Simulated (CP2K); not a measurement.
**Si2NH6F (SMILES F[SiH2]N[SiH3]) at BLYP-D3(BJ)/DZVP-MOLOPT-SR-GTH (core potential)**

Aim: the energy change on altering one bond length of Si2NH6F at BLYP-D3(BJ)/DZVP-MOLOPT-SR-GTH (core potential), from 2 runs. 

Program for the calculation: CP2K 2026.2.

1 further run of the same task is left out (set aside as unsound or not needed).

## (1) The molecule

Si2NH6F has 10 atoms, charge 0, and is taken as a singlet. As SMILES, `F[SiH2]N[SiH3]`. The shape is that of a PBE0-D4/def2-TZVP optimisation. This is one conformer, not always the lowest.

Bond lengths: F1–Si2 1.602 Å, Si2–N3 1.706 Å, N3–Si4 1.733 Å, Si2–H5 1.480 Å, Si2–H6 1.478 Å, N3–H7 1.011 Å, Si4–H8 1.487 Å, Si4–H9 1.487 Å, Si4–H10 1.483 Å. Some angles: F1–Si2–N3 112.6°, Si2–N3–Si4 128.2°, F1–Si2–H5 106.0°, F1–Si2–H6 106.5°, N3–Si2–H5 109.3°, N3–Si2–H6 108.9°, Si2–N3–H7 115.6°, Si4–N3–H7 115.9°, N3–Si4–H8 110.9°, N3–Si4–H9 112.0°.

## (2) A single-point energy at BLYP-D3(BJ)/DZVP-MOLOPT-SR-GTH (core potential)

Contents of mol.inp:

```
&GLOBAL
    PROJECT_NAME mol
    RUN_TYPE ENERGY
    PRINT_LEVEL MEDIUM
&END GLOBAL

&FORCE_EVAL
    METHOD QS
    &DFT
        BASIS_SET_FILE_NAME BASIS_MOLOPT
        POTENTIAL_FILE_NAME GTH_POTENTIALS
        &QS
            METHOD GPW
            EPS_DEFAULT 1.0E-10
        &END QS
        &MGRID
            CUTOFF 400
            REL_CUTOFF 50
            NGRIDS 4
        &END MGRID
        &POISSON
            PERIODIC NONE
            POISSON_SOLVER MULTIPOLE
        &END POISSON
        &SCF
            SCF_GUESS ATOMIC
            EPS_SCF 1.0E-06
            MAX_SCF 150
            ADDED_MOS 3
            &DIAGONALIZATION
                ALGORITHM STANDARD
            &END DIAGONALIZATION
            &MIXING
                METHOD PULAY_MIXING
                ALPHA 0.2
                NBUFFER 4
            &END MIXING
        &END SCF
        &XC
            &XC_FUNCTIONAL BLYP
            &END XC_FUNCTIONAL
            &VDW_POTENTIAL
                POTENTIAL_TYPE PAIR_POTENTIAL
                &PAIR_POTENTIAL
                    TYPE DFTD3(BJ)
                    PARAMETER_FILE_NAME dftd3.dat
                    REFERENCE_FUNCTIONAL BLYP
                    R_CUTOFF 15
                &END PAIR_POTENTIAL
            &END VDW_POTENTIAL
        &END XC
        &PRINT
            &MOMENTS
                PERIODIC F
                REFERENCE COM
                MAX_MOMENT 1
            &END MOMENTS
            &MO ON
                ENERGIES T
                OCCUPATION_NUMBERS T
                NDIGITS 6
                &EACH
                    QS_SCF 0
                &END EACH
                ADD_LAST NUMERIC
            &END MO
            &HIRSHFELD OFF
            &END HIRSHFELD
        &END PRINT
    &END DFT
    &SUBSYS
        &CELL
            ABC 10 11.8 10.6
            PERIODIC NONE
        &END CELL
        &COORD
            F      3.523500     7.045600     3.515850
            Si     4.710000     7.353100     4.546650
            N      5.599800     5.956500     4.956650
            Si     5.279800     4.815200     6.221250
            H      5.602200     8.318500     3.865850
            H      4.074900     7.890700     5.768450
            H      6.349300     5.715100     4.322550
            H      6.476500     4.629200     7.084150
            H      4.898700     3.481500     5.684550
            H      4.160600     5.368000     7.022850
        &END COORD
        &KIND F
            BASIS_SET DZVP-MOLOPT-SR-GTH-q7
            POTENTIAL GTH-BLYP-q7
        &END KIND
        &KIND Si
            BASIS_SET DZVP-MOLOPT-SR-GTH-q4
            POTENTIAL GTH-BLYP-q4
        &END KIND
        &KIND N
            BASIS_SET DZVP-MOLOPT-SR-GTH-q5
            POTENTIAL GTH-BLYP-q5
        &END KIND
        &KIND H
            BASIS_SET DZVP-MOLOPT-SR-GTH-q1
            POTENTIAL GTH-BLYP-q1
        &END KIND
    &END SUBSYS
&END FORCE_EVAL
```

Command:

```bash
$ OMP_NUM_THREADS=1 cp2k.psmp mol.inp > mol.out
```

Standard output:

```text
CP2K| version string:                                       CP2K version 2026.2
[...]
 GLOBAL| Method name                                                        CP2K
[...]
 GLOBAL| Run type                                                         ENERGY
[...]
 DFT| Spin restricted Kohn-Sham (RKS) calculation                            RKS
 DFT| Multiplicity                                                             1
[...]
 DFT| Charge                                                                   0
[...]
 FUNCTIONAL| BECKE88:
 FUNCTIONAL| LYP:
[...]
 QS| Method:                                                                 GPW
[...]
 QS| Density cutoff [a.u.]:                                                200.0
[...]
 QS| Relative density cutoff [a.u.]:                                        25.0
[...]
                             - Atoms:                                         10
[...]
                             - Spherical basis functions:                     82
[...]
 Number of electrons:                                                         26
[...]
     1 NoMix/Diag. 0.20E+00    1.0     1.20085268       -44.7647691817 -4.48E+01
[...]
    35 Pulay/Diag. 0.20E+00    1.1     0.00000081       -45.6215904300  2.26E-05
  *** SCF run converged in    35 steps ***
[...]
  Overlap energy of the core charge distribution:               0.00000015148710
  Self energy of the core charge distribution:               -118.55031786001560
  Core Hamiltonian energy:                                     33.23164168229642
  Hartree energy:                                              51.49597666738462
  Exchange-correlation energy:                                -11.78243052596613
  Dispersion energy:                                           -0.01646054518465
  Total energy:                                               -45.62159042999825
[...]
                     Mulliken Population Analysis
 #  Atom  Element  Kind  Atomic population                           Net charge
       1     F        1          7.347276                             -0.347276
       2     Si       2          3.650456                              0.349544
       3     N        3          5.320292                             -0.320292
       4     Si       2          3.969992                              0.030008
       5     H        4          0.966196                              0.033804
       6     H        4          0.966335                              0.033665
       7     H        4          0.882021                              0.117979
       8     H        4          0.965474                              0.034526
       9     H        4          0.964767                              0.035233
      10     H        4          0.967191                              0.032809
 # Total charge                             26.000000                 -0.000000
[...]
  Dipole moment [Debye]
    X=  0.1591959E+01 Y= -0.3322149E+00 Z=  0.4553648E+00  Total=      1.6888038
 ENERGY| Total FORCE_EVAL ( QS ) energy [hartree]            -45.621590429998250
[...]
```

Run time: 41 s. Hardware: 1 thread of Arm Neoverse V2, shared host; peak memory 1.3 GiB.

## (3) The distorted shape

Contents of qs.inp:

```
&GLOBAL
   PROJECT qs
   RUN_TYPE ENERGY
   PRINT_LEVEL MEDIUM
&END

&FORCE_EVAL
   METHOD QUICKSTEP
   &DFT
      BASIS_SET_FILE_NAME BASIS_MOLOPT
      POTENTIAL_FILE_NAME GTH_POTENTIALS
      CHARGE 0
      MULTIPLICITY 1
      &QS
         METHOD GPW
         EPS_DEFAULT 1.0E-10
      &END
      &MGRID
         CUTOFF 400
         REL_CUTOFF 50
         NGRIDS 4
      &END
      &POISSON
         PERIODIC NONE
         POISSON_SOLVER MULTIPOLE
      &END
      &SCF
         SCF_GUESS ATOMIC
         EPS_SCF 1.0E-06
         MAX_SCF 50
         &OT ON
            MINIMIZER CG
            PRECONDITIONER FULL_SINGLE_INVERSE
         &END
         &OUTER_SCF
            EPS_SCF 1.0E-06
            MAX_SCF 5
         &END
      &END
      &XC
         &XC_FUNCTIONAL BLYP
         &END
         &VDW_POTENTIAL
            POTENTIAL_TYPE PAIR_POTENTIAL
            &PAIR_POTENTIAL
               TYPE DFTD3(BJ)
               PARAMETER_FILE_NAME dftd3.dat
               REFERENCE_FUNCTIONAL BLYP
               R_CUTOFF 15
            &END
         &END
      &END
      &PRINT
         &MOMENTS
            PERIODIC F
            REFERENCE COM
            MAX_MOMENT 1
         &END
         &MO_CUBES
            NLUMO 1
            NHOMO -1
            WRITE_CUBE F
         &END
         &HIRSHFELD OFF
         &END
      &END
   &END
   &SUBSYS
      &CELL
         ABC [angstrom] 10.7 11.8 11.5
         PERIODIC NONE
      &END
      &COORD
         F     -0.218453     0.330936    -2.738625
         Si     0.968047     0.638436    -1.707825
         N      1.857847    -0.758164    -1.297825
         Si     1.537847    -1.899464    -0.033225
         H      1.860247     1.603836    -2.388625
         H      0.332947     1.176036    -0.486025
         H      2.607347    -0.999564    -1.931925
         H      2.734547    -2.085464     0.829675
         H      1.156747    -3.233164    -0.569925
         H     -0.924400    -0.683300     1.730300
      &END
      &TOPOLOGY
         &CENTER_COORDINATES
         &END
      &END
      &KIND F
         BASIS_SET DZVP-MOLOPT-SR-GTH-q7
         POTENTIAL GTH-BLYP-q7
      &END
      &KIND Si
         BASIS_SET DZVP-MOLOPT-SR-GTH-q4
         POTENTIAL GTH-BLYP-q4
      &END
      &KIND N
         BASIS_SET DZVP-MOLOPT-SR-GTH-q5
         POTENTIAL GTH-BLYP-q5
      &END
      &KIND H
         BASIS_SET DZVP-MOLOPT-SR-GTH-q1
         POTENTIAL GTH-BLYP-q1
      &END
   &END
&END
```

Command:

```bash
$ OMP_NUM_THREADS=1 cp2k.psmp qs.inp > qs.out
```

Standard output, cut to the lines that bear on the results:

```text
CP2K| version string:                                       CP2K version 2026.2
[...]
 GLOBAL| Method name                                                        CP2K
[...]
 GLOBAL| Run type                                                         ENERGY
[...]
 DFT| Spin restricted Kohn-Sham (RKS) calculation                            RKS
 DFT| Multiplicity                                                             1
[...]
 DFT| Charge                                                                   0
[...]
 FUNCTIONAL| BECKE88:
 FUNCTIONAL| LYP:
[...]
 QS| Method:                                                                 GPW
[...]
 QS| Density cutoff [a.u.]:                                                200.0
[...]
 QS| Relative density cutoff [a.u.]:                                        25.0
[...]
                             - Atoms:                                         10
[...]
                             - Spherical basis functions:                     82
[...]
 Number of electrons:                                                         26
[...]
     1 OT CG       0.80E-01    1.3     0.18631547       -43.0026292915 -4.30E+01
[...]
    27 OT CG       0.13E+00    1.4     0.00000093       -45.4328627128 -8.34E-11
  *** SCF run converged in    27 steps ***
[...]
  Overlap energy of the core charge distribution:               0.00000014204062
  Self energy of the core charge distribution:               -118.55031786001560
  Core Hamiltonian energy:                                     33.18003089180328
  Hartree energy:                                              51.62349339613735
  Exchange-correlation energy:                                -11.66905673073767
  Dispersion energy:                                           -0.01701255203165
  Total energy:                                               -45.43286271280367
[...]
                     Mulliken Population Analysis
 #  Atom  Element  Kind  Atomic population                           Net charge
       1     F        1          7.348153                             -0.348153
       2     Si       2          3.657662                              0.342338
       3     N        3          5.306334                             -0.306334
[...]
 HOMO - LUMO gap [eV] :    1.626307
 ENERGY| Total FORCE_EVAL ( QS ) energy [hartree]            -45.432862712803669
[...]
```

Wall time 57 s (1 thread of Arm Neoverse V2, shared host); peak memory 1.1 GiB.

## (4) What came out

Level: BLYP-D3(BJ)/DZVP-MOLOPT-SR-GTH (core potential).

```
                                                           quantity          value
                                          first shape: total energy   -45.62159 Eh
                                         first shape: dipole moment         1.69 D
                                           first shape: HOMO energy       -6.59 eV
                                           first shape: LUMO energy       -0.25 eV
                                         first shape: HOMO–LUMO gap        6.33 eV
                                     first shape: dispersion energy  -43.22 kJ/mol
                                      distorted shape: total energy   -45.43286 Eh
                                     distorted shape: dipole moment         1.43 D
                                       distorted shape: HOMO energy       -5.05 eV
                                       distorted shape: LUMO energy       -3.42 eV
                                     distorted shape: HOMO–LUMO gap        1.63 eV
                                 distorted shape: dispersion energy  -44.67 kJ/mol
energy change with the Si4–H10 bond stretched from 1.483 to 3.264 Å       5.136 eV
```

One bond (distorted shape) is far stretched, which a spin-restricted single reference describes badly; a broken-symmetry solution may lie lower. With the Si4–H10 bond stretched from 1.483 to 3.264 Å the energy rises by 5.14 eV (118 kcal/mol). The first shape isn't relaxed at this level, so the change isn't measured from a minimum. A restricted reference can't describe the breaking bond well at this length.
